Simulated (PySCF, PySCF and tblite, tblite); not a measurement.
# C6H9N: a scan of pyramidal angle

Aim: follow energy and NMR parameters of C6H9N (`NCC1=CC12CC2`) along pyramidal angle.

Computed with tblite 0.8.0 (tight binding) and PySCF 2.14.0 (DFT, with response routines of our own); each step states its level. Atoms count from 0 throughout.

### Step 1. The molecule as given

16 atoms, charge 0, multiplicity 1; geometry from: force field or distance geometry start.

Bonds of the start (Å): C1–C2 1.45, C1–H10 1.09, C1–H9 1.11, C2–C3 1.32, C2–C4 1.37, C3–C4 1.40, C3–H11 1.05, C4–C5 1.43, C4–C6 1.43, C5–C6 1.57, C5–H12 1.08, C5–H13 1.08, C6–H14 1.09, C6–H15 1.09, N0–C1 1.44, N0–H7 1.03, N0–H8 1.02.

### Step 2. GFN2-xTB relaxation, start minimum

Job settings and geometry (Å):

```
{"job": {"xc": "GFN2-xTB", "basis": "xTB", "kind": "relax"}, "charge": 0, "multiplicity": 1}
N     -2.852900    -0.048100    -0.386400
C     -1.597100    -0.735200    -0.221200
C     -0.486600     0.181300    -0.065900
C      0.067800     1.379100    -0.008300
C      0.873600     0.236200     0.121900
C      2.070400    -0.226400    -0.518100
C      1.866900    -0.214400     1.039700
H     -3.004400     0.574800     0.417100
H     -2.789000     0.558400    -1.200000
H     -1.663800    -1.384700     0.675800
H     -1.428300    -1.394500    -1.075900
H     -0.043000     2.422900    -0.018100
H      2.760500     0.500700    -0.918000
H      2.072600    -1.189000    -1.013800
H      2.421000     0.521400     1.617800
H      1.724700    -1.173700     1.541900
```

Launch:

```
$ OMP_NUM_THREADS=1 python ens_run.py task.json out
```

The driver reads the study from task.json and runs its stages one after another.

Log:

```text
step      E/eV     max force
  0    -549.50130    3.672
  1    -549.68663    3.942
  2    -549.85531    1.556
  3    -549.92450    0.713
  4    -549.95031    0.465
  5    -549.97085    0.407
  6    -550.00694    0.433
  7    -550.03115    0.432
  8    -550.05525    0.361
  9    -550.06725    0.255
 10    -550.07447    0.233
 11    -550.07957    0.214
 12    -550.08396    0.174
 13    -550.08655    0.108
 14    -550.08757    0.064
 15    -550.08801    0.059
 16    -550.08832    0.044
 17    -550.08863    0.070
 18    -550.08897    0.078
 19    -550.08934    0.063
 20    -550.08968    0.051
 21    -550.08993    0.034
 22    -550.09012    0.036
 23    -550.09030    0.040
 24    -550.09049    0.037
 25    -550.09065    0.028
 26    -550.09079    0.030
 27    -550.09090    0.030
 28    -550.09098    0.018
 29    -550.09104    0.017
 30    -550.09109    0.016
 31    -550.09113    0.019
 32    -550.09116    0.017
 33    -550.09119    0.012
 34    -550.09121    0.011
 35    -550.09124    0.014
 36    -550.09126    0.014
 37    -550.09127    0.009
 38    -550.09128    0.008
 39    -550.09129    0.010
 40    -550.09130    0.014
 41    -550.09132    0.013
 42    -550.09134    0.013
 43    -550.09136    0.016
 44    -550.09139    0.021
 45    -550.09143    0.021
 46    -550.09146    0.013
 47    -550.09147    0.008
 48    -550.09148    0.007
 49    -550.09149    0.006
 50    -550.09149    0.006
 51    -550.09149    0.004
 52    -550.09149    0.003
```

Gain 0.590 eV; displacement 0.12 Å root mean square.

### Step 3. Relaxed scan, pyramidal angle

Job settings and geometry (Å):

```
{"job": {"xc": "GFN2-xTB", "basis": "xTB", "coordinate": [["t", [8, 1, 7, 0], 0.3333333333333333], ["t", [1, 7, 8, 0], 0.3333333333333333], ["t", [7, 8, 1, 0], 0.3333333333333333]], "kind": "drive"}, "charge": 0, "multiplicity": 1}
N     -2.961107    -0.032146    -0.399370
C     -1.689528    -0.715013    -0.224534
C     -0.521086     0.172635    -0.072710
C     -0.012503     1.382288    -0.011567
C      0.947277     0.260644     0.125197
C      2.201439    -0.239031    -0.472378
C      1.996678    -0.229188     1.040945
H     -3.146522     0.567784     0.397917
H     -2.928381     0.559038    -1.223634
H     -1.766502    -1.358607     0.660158
H     -1.531114    -1.368497    -1.090905
H     -0.137996     2.437366    -0.035211
H      2.905994     0.466569    -0.890007
H      2.204340    -1.196812    -0.973937
H      2.566604     0.482665     1.621667
H      1.864807    -1.180751     1.536958
```

Log:

```text
point  coordinate     E/eV
  0     35.900     -550.09143
  1     43.700     -550.01595
```

### Step 4. Relaxed scan, pyramidal angle

job is that of step 3.

Log:

```text
point  coordinate     E/eV
  0     26.400     -550.03444
  1     13.800     -549.90061
  2      0.400     -549.80964
  3    -13.000     -549.81339
  4    -25.800     -549.88054
  5    -35.700     -550.00655
  6    -43.500     -549.92228
```

The highest point is number 2, 5.2 kcal/mol above the first.

### Step 5. Shieldings, coordinate held at -43.5: PBE0/pcSseg-1 in tetrahydrofuran

Job settings and geometry (Å):

```
{"job": {"kind": "nmr", "xc": "PBE0", "basis": "pcSseg-1", "solvent": "tetrahydrofuran", "every": 1, "pop": false}, "charge": 0, "multiplicity": 1}
N     -2.843566     0.250508    -0.654976
C     -1.653220    -0.572038    -0.374762
C     -0.474602     0.271452    -0.132803
C      0.073012     1.453252     0.029500
C      0.983514     0.287680     0.135557
C      2.246187    -0.223236    -0.434681
C      1.971445    -0.296986     1.065555
H     -2.982948     0.784493     0.204928
H     -3.621829    -0.409126    -0.606915
H     -1.782379    -1.242488     0.493252
H     -1.462896    -1.203888    -1.251626
H     -0.020221     2.510792     0.057788
H      2.995093     0.477228    -0.775869
H      2.238103    -1.148133    -0.993989
H      2.538567     0.356241     1.713749
H      1.786288    -1.271188     1.496301
```

Log:

```text
coarse grid: 13160 points
cycle   1  E = -288.2033745404  dE =  1.185e+00  |g| = 4.202e-01  |ddm| = 3.627e+00
cycle   2  E = -288.2010273817  dE =  2.347e-03  |g| = 4.561e-01  |ddm| = 8.132e-01
cycle   3  E = -288.2494012803  dE = -4.837e-02  |g| = 5.732e-02  |ddm| = 4.193e-01
cycle   4  E = -288.2499482874  dE = -5.470e-04  |g| = 2.709e-02  |ddm| = 6.407e-02
cycle   5  E = -288.2501080955  dE = -1.598e-04  |g| = 8.794e-03  |ddm| = 2.851e-02
cycle   6  E = -288.2501243547  dE = -1.626e-05  |g| = 3.166e-03  |ddm| = 9.453e-03
cycle   7  E = -288.2501267740  dE = -2.419e-06  |g| = 2.273e-04  |ddm| = 3.016e-03
final grid: 126592 points
cycle   8  E = -288.2897700494  dE = -3.413e-05  |g| = 7.817e-03  |ddm| = 3.555e-02
cycle   9  E = -288.2897681520  dE =  1.897e-06  |g| = 8.524e-03  |ddm| = 1.513e-02
cycle  10  E = -288.2897855065  dE = -1.735e-05  |g| = 8.525e-04  |ddm| = 7.339e-03
cycle  11  E = -288.2897856689  dE = -1.624e-07  |g| = 1.904e-04  |ddm| = 8.703e-04
cycle  12  E = -288.2897856751  dE = -6.220e-09  |g| = 1.039e-04  |ddm| = 2.335e-04
cycle  13  E = -288.2897856776  dE = -2.513e-09  |g| = 1.694e-05  |ddm| = 9.376e-05
cycle  14  E = -288.2897856777  dE = -6.401e-11  |g| = 3.339e-06  |ddm| = 1.964e-05
converged SCF energy = -288.2897856777

GIAO shielding tensors (ppm)
atom      isotropic    diamagn.    paramagn.     s11        s22        s33       span
  0 N      237.555     312.315     -74.760    202.470    246.830    263.366     60.896
  1 C      141.302     245.719    -104.417    125.660    135.668    162.577     36.917
  2 C       48.323     257.013    -208.690    -91.026     76.706    159.289    250.315
  3 C       74.980     254.774    -179.794    -58.326    104.214    179.052    237.378
  4 C      164.177     245.528     -81.351     96.234    171.181    225.117    128.884
  5 C      182.606     253.526     -70.920    158.698    175.638    213.483     54.785
  6 C      182.630     253.293     -70.663    158.436    175.559    213.893     55.457
  7 H       30.568      30.393       0.175     23.716     29.352     38.637     14.921
  8 H       30.305      27.107       3.199     22.729     26.946     41.241     18.512
  9 H       27.333      30.330      -2.996     21.638     27.506     32.857     11.219
 10 H       27.626      29.221      -1.595     22.713     27.476     32.689      9.976
 11 H       24.654      34.077      -9.423     21.496     24.485     27.980      6.484
 12 H       31.143      30.389       0.753     25.376     28.136     39.916     14.540
 13 H       31.089      31.334      -0.245     25.304     28.513     39.450     14.146
 14 H       31.198      30.456       0.743     25.474     28.162     39.959     14.485
 15 H       31.140      31.403      -0.263     25.431     28.550     39.441     14.009
```

It took 19 s on 1 thread of Intel Xeon Platinum 8488C, shared host; peak memory 0.84 GiB.

Key values: HOMO -6.26 eV, LUMO 0.38 eV; dipole 2.36 D.

### Step 6. Shieldings, coordinate held at 0.4: PBE0/pcSseg-1 in tetrahydrofuran

Job settings and geometry (Å):

```
{"job": {"kind": "nmr", "xc": "PBE0", "basis": "pcSseg-1", "solvent": "tetrahydrofuran", "every": 1, "pop": false}, "charge": 0, "multiplicity": 1}
N     -2.893938     0.096019    -0.398218
C     -1.671095    -0.625253    -0.228312
C     -0.479322     0.241136    -0.070167
C      0.069440     1.432011    -0.001099
C      0.990946     0.278684     0.131481
C      2.231404    -0.256282    -0.466045
C      2.023668    -0.247872     1.047011
H     -3.439146     0.363516     0.392345
H     -3.210895     0.350355    -1.308481
H     -1.740610    -1.271629     0.657431
H     -1.502826    -1.281188    -1.093550
H     -0.021883     2.490455    -0.019049
H      2.957458     0.429523    -0.880172
H      2.208583    -1.212978    -0.969656
H      2.613224     0.442696     1.634001
H      1.863247    -1.198850     1.536199
```

Log:

```text
coarse grid: 13160 points
cycle   1  E = -288.1933923947  dE =  1.233e+00  |g| = 4.399e-01  |ddm| = 3.630e+00
cycle   2  E = -288.1885508389  dE =  4.842e-03  |g| = 4.887e-01  |ddm| = 8.514e-01
cycle   3  E = -288.2428002931  dE = -5.425e-02  |g| = 5.149e-02  |ddm| = 4.491e-01
cycle   4  E = -288.2432280540  dE = -4.278e-04  |g| = 2.693e-02  |ddm| = 6.828e-02
cycle   5  E = -288.2433877411  dE = -1.597e-04  |g| = 8.466e-03  |ddm| = 2.892e-02
cycle   6  E = -288.2434036295  dE = -1.589e-05  |g| = 2.298e-03  |ddm| = 8.597e-03
cycle   7  E = -288.2434049050  dE = -1.276e-06  |g| = 2.907e-04  |ddm| = 2.415e-03
final grid: 126592 points
cycle   8  E = -288.2835134502  dE = -3.309e-05  |g| = 7.843e-03  |ddm| = 3.415e-02
cycle   9  E = -288.2835114137  dE =  2.037e-06  |g| = 8.614e-03  |ddm| = 1.516e-02
cycle  10  E = -288.2835287054  dE = -1.729e-05  |g| = 7.981e-04  |ddm| = 7.345e-03
cycle  11  E = -288.2835288502  dE = -1.448e-07  |g| = 1.501e-04  |ddm| = 8.597e-04
cycle  12  E = -288.2835288537  dE = -3.489e-09  |g| = 9.146e-05  |ddm| = 1.981e-04
cycle  13  E = -288.2835288556  dE = -1.949e-09  |g| = 1.400e-05  |ddm| = 8.458e-05
cycle  14  E = -288.2835288557  dE = -4.275e-11  |g| = 3.425e-06  |ddm| = 1.755e-05
converged SCF energy = -288.2835288557

GIAO shielding tensors (ppm)
atom      isotropic    diamagn.    paramagn.     s11        s22        s33       span
  0 N      262.455     314.822     -52.367    201.495    291.329    294.541     93.046
  1 C      143.668     242.068     -98.401    122.878    140.858    167.267     44.389
  2 C       44.102     257.593    -213.491    -93.935     75.528    150.712    244.647
  3 C       77.030     254.723    -177.693    -55.869    107.500    179.459    235.328
  4 C      163.044     246.407     -83.363     97.882    171.700    219.551    121.669
  5 C      182.524     253.598     -71.074    158.436    175.408    213.729     55.294
  6 C      182.534     253.582     -71.048    158.446    175.406    213.751     55.305
  7 H       30.709      29.886       0.822     23.232     26.938     41.957     18.725
  8 H       30.704      29.877       0.827     23.234     26.918     41.959     18.725
  9 H       27.342      28.550      -1.208     21.006     28.463     32.556     11.550
 10 H       27.343      28.540      -1.197     21.024     28.456     32.549     11.525
 11 H       24.785      34.287      -9.502     21.664     24.645     28.045      6.381
 12 H       31.200      30.564       0.636     25.464     28.215     39.922     14.458
 13 H       31.138      31.421      -0.283     25.370     28.579     39.464     14.094
 14 H       31.199      30.562       0.636     25.465     28.211     39.921     14.456
 15 H       31.140      31.422      -0.282     25.368     28.585     39.466     14.098
```

Run time: 19 s. Hardware: 1 thread of Intel Xeon Platinum 8488C, shared host; peak memory 0.86 GiB.

In short: HOMO -6.18 eV, LUMO 0.50 eV; dipole 1.85 D.

### Step 7. Shieldings, coordinate held at 43.7: PBE0/pcSseg-1 in tetrahydrofuran

Job settings and geometry (Å):

```
{"job": {"kind": "nmr", "xc": "PBE0", "basis": "pcSseg-1", "solvent": "tetrahydrofuran", "every": 1, "pop": false}, "charge": 0, "multiplicity": 1}
N     -2.980241    -0.051259    -0.404474
C     -1.690377    -0.734460    -0.225802
C     -0.536479     0.166613    -0.075755
C     -0.039362     1.381442    -0.016269
C      0.930325     0.267662     0.122224
C      2.184336    -0.231633    -0.475385
C      1.979320    -0.222020     1.038008
H     -3.025674     0.603789     0.378674
H     -2.816166     0.590729    -1.182497
H     -1.761808    -1.378280     0.659493
H     -1.525852    -1.390754    -1.089352
H     -0.175605     2.435523    -0.042271
H      2.890052     0.472508    -0.893201
H      2.185392    -1.189284    -0.977123
H      2.549605     0.488353     1.619896
H      1.844725    -1.173443     1.533457
```

Log:

```text
coarse grid: 13160 points
cycle   1  E = -288.2066672757  dE =  1.186e+00  |g| = 4.155e-01  |ddm| = 3.626e+00
cycle   2  E = -288.2045810112  dE =  2.086e-03  |g| = 4.511e-01  |ddm| = 8.350e-01
cycle   3  E = -288.2516968373  dE = -4.712e-02  |g| = 6.099e-02  |ddm| = 4.366e-01
cycle   4  E = -288.2523393727  dE = -6.425e-04  |g| = 2.825e-02  |ddm| = 7.028e-02
cycle   5  E = -288.2525139862  dE = -1.746e-04  |g| = 9.357e-03  |ddm| = 3.126e-02
cycle   6  E = -288.2525326846  dE = -1.870e-05  |g| = 3.142e-03  |ddm| = 9.979e-03
cycle   7  E = -288.2525350995  dE = -2.415e-06  |g| = 2.170e-04  |ddm| = 3.249e-03
final grid: 126592 points
cycle   8  E = -288.2919951878  dE = -3.476e-05  |g| = 7.897e-03  |ddm| = 3.953e-02
cycle   9  E = -288.2919933154  dE =  1.872e-06  |g| = 8.589e-03  |ddm| = 1.526e-02
cycle  10  E = -288.2920108445  dE = -1.753e-05  |g| = 8.600e-04  |ddm| = 7.461e-03
cycle  11  E = -288.2920110134  dE = -1.690e-07  |g| = 1.644e-04  |ddm| = 9.175e-04
cycle  12  E = -288.2920110180  dE = -4.522e-09  |g| = 9.348e-05  |ddm| = 2.120e-04
cycle  13  E = -288.2920110200  dE = -2.015e-09  |g| = 1.722e-05  |ddm| = 9.135e-05
cycle  14  E = -288.2920110201  dE = -6.776e-11  |g| = 3.264e-06  |ddm| = 1.901e-05
converged SCF energy = -288.2920110201

GIAO shielding tensors (ppm)
atom      isotropic    diamagn.    paramagn.     s11        s22        s33       span
  0 N      232.900     320.412     -87.512    211.884    239.764    247.051     35.167
  1 C      142.105     243.766    -101.660    127.743    133.965    164.608     36.866
  2 C       45.727     260.419    -214.692    -91.374     74.862    153.692    245.065
  3 C       74.890     255.745    -180.856    -58.758    103.135    180.291    239.050
  4 C      163.118     246.063     -82.945     96.740    171.532    221.082    124.341
  5 C      182.515     253.705     -71.190    158.405    175.591    213.549     55.144
  6 C      182.517     253.695     -71.178    158.427    175.581    213.544     55.117
  7 H       30.361      31.699      -1.338     24.325     28.157     38.602     14.277
  8 H       30.363      31.694      -1.331     24.329     28.148     38.610     14.281
  9 H       27.741      28.976      -1.235     22.356     27.941     32.925     10.569
 10 H       27.740      28.971      -1.232     22.361     27.936     32.922     10.560
 11 H       24.664      34.589      -9.925     21.546     24.527     27.918      6.372
 12 H       31.165      30.666       0.499     25.453     28.138     39.905     14.452
 13 H       31.107      31.528      -0.421     25.339     28.519     39.462     14.123
 14 H       31.164      30.665       0.499     25.452     28.136     39.904     14.452
 15 H       31.107      31.528      -0.421     25.338     28.520     39.462     14.123
```

Wall time 19 s (1 thread of Intel Xeon Platinum 8488C, shared host); peak memory 0.86 GiB.

This run: HOMO -6.32 eV, LUMO 0.32 eV; dipole 1.16 D.

### Step 8. Shieldings, coordinate held at -25.8: PBE0/pcSseg-1 in tetrahydrofuran

Job settings and geometry (Å):

```
{"job": {"kind": "nmr", "xc": "PBE0", "basis": "pcSseg-1", "solvent": "tetrahydrofuran", "every": 1, "pop": false}, "charge": 0, "multiplicity": 1}
N     -2.857547     0.234015    -0.404026
C     -1.659981    -0.562244    -0.233742
C     -0.466128     0.290351    -0.069333
C      0.107110     1.468313     0.004697
C      1.003301     0.294397     0.133651
C      2.229524    -0.272080    -0.465183
C      2.021204    -0.264089     1.047526
H     -3.502695     0.217521     0.366571
H     -3.312741     0.151233    -1.296153
H     -1.731530    -1.217971     0.646463
H     -1.491061    -1.214980    -1.101368
H      0.034699     2.527794    -0.009830
H      2.975748     0.393851    -0.875335
H      2.178846    -1.225482    -0.972910
H      2.629807     0.406969     1.637400
H      1.833682    -1.211856     1.533120
```

Log:

```text
coarse grid: 13160 points
cycle   1  E = -288.1978754020  dE =  1.211e+00  |g| = 4.343e-01  |ddm| = 3.628e+00
cycle   2  E = -288.1943381002  dE =  3.537e-03  |g| = 4.764e-01  |ddm| = 8.865e-01
cycle   3  E = -288.2464638681  dE = -5.213e-02  |g| = 5.282e-02  |ddm| = 4.596e-01
cycle   4  E = -288.2469190759  dE = -4.552e-04  |g| = 2.594e-02  |ddm| = 6.936e-02
cycle   5  E = -288.2470663562  dE = -1.473e-04  |g| = 8.113e-03  |ddm| = 2.774e-02
cycle   6  E = -288.2470803094  dE = -1.395e-05  |g| = 2.801e-03  |ddm| = 8.619e-03
cycle   7  E = -288.2470822025  dE = -1.893e-06  |g| = 2.556e-04  |ddm| = 2.734e-03
final grid: 126592 points
cycle   8  E = -288.2870447013  dE = -3.379e-05  |g| = 7.939e-03  |ddm| = 3.468e-02
cycle   9  E = -288.2870424374  dE =  2.264e-06  |g| = 8.761e-03  |ddm| = 1.554e-02
cycle  10  E = -288.2870604114  dE = -1.797e-05  |g| = 8.391e-04  |ddm| = 7.654e-03
cycle  11  E = -288.2870605697  dE = -1.583e-07  |g| = 1.737e-04  |ddm| = 8.861e-04
cycle  12  E = -288.2870605745  dE = -4.766e-09  |g| = 1.044e-04  |ddm| = 2.225e-04
cycle  13  E = -288.2870605770  dE = -2.547e-09  |g| = 1.490e-05  |ddm| = 9.576e-05
cycle  14  E = -288.2870605771  dE = -5.139e-11  |g| = 3.280e-06  |ddm| = 2.082e-05
converged SCF energy = -288.2870605771

GIAO shielding tensors (ppm)
atom      isotropic    diamagn.    paramagn.     s11        s22        s33       span
  0 N      254.203     311.779     -57.575    204.562    270.920    287.128     82.566
  1 C      144.467     243.028     -98.560    124.879    139.352    169.171     44.293
  2 C       44.996     257.257    -212.261    -91.390     75.721    150.657    242.047
  3 C       77.099     254.350    -177.251    -55.260    107.623    178.936    234.196
  4 C      163.319     246.402     -83.083     97.849    171.566    220.543    122.694
  5 C      182.669     253.519     -70.850    158.711    175.510    213.788     55.078
  6 C      182.655     253.511     -70.856    158.640    175.502    213.823     55.183
  7 H       30.498      28.546       1.952     23.060     27.062     41.373     18.313
  8 H       30.441      28.465       1.976     22.988     26.919     41.416     18.428
  9 H       27.401      29.072      -1.671     21.169     28.513     32.521     11.352
 10 H       27.458      29.081      -1.623     21.338     28.574     32.462     11.124
 11 H       24.742      34.038      -9.296     21.579     24.566     28.082      6.504
 12 H       31.193      30.488       0.705     25.451     28.183     39.944     14.493
 13 H       31.150      31.426      -0.277     25.350     28.640     39.458     14.109
 14 H       31.194      30.493       0.700     25.456     28.182     39.942     14.487
 15 H       31.155      31.431      -0.276     25.351     28.651     39.464     14.112
```

It took 18 s on 1 thread of Intel Xeon Platinum 8488C, shared host; peak memory 0.86 GiB.

This run: HOMO -6.17 eV, LUMO 0.50 eV; dipole 2.54 D.

(Continued in part 2 of 4.)
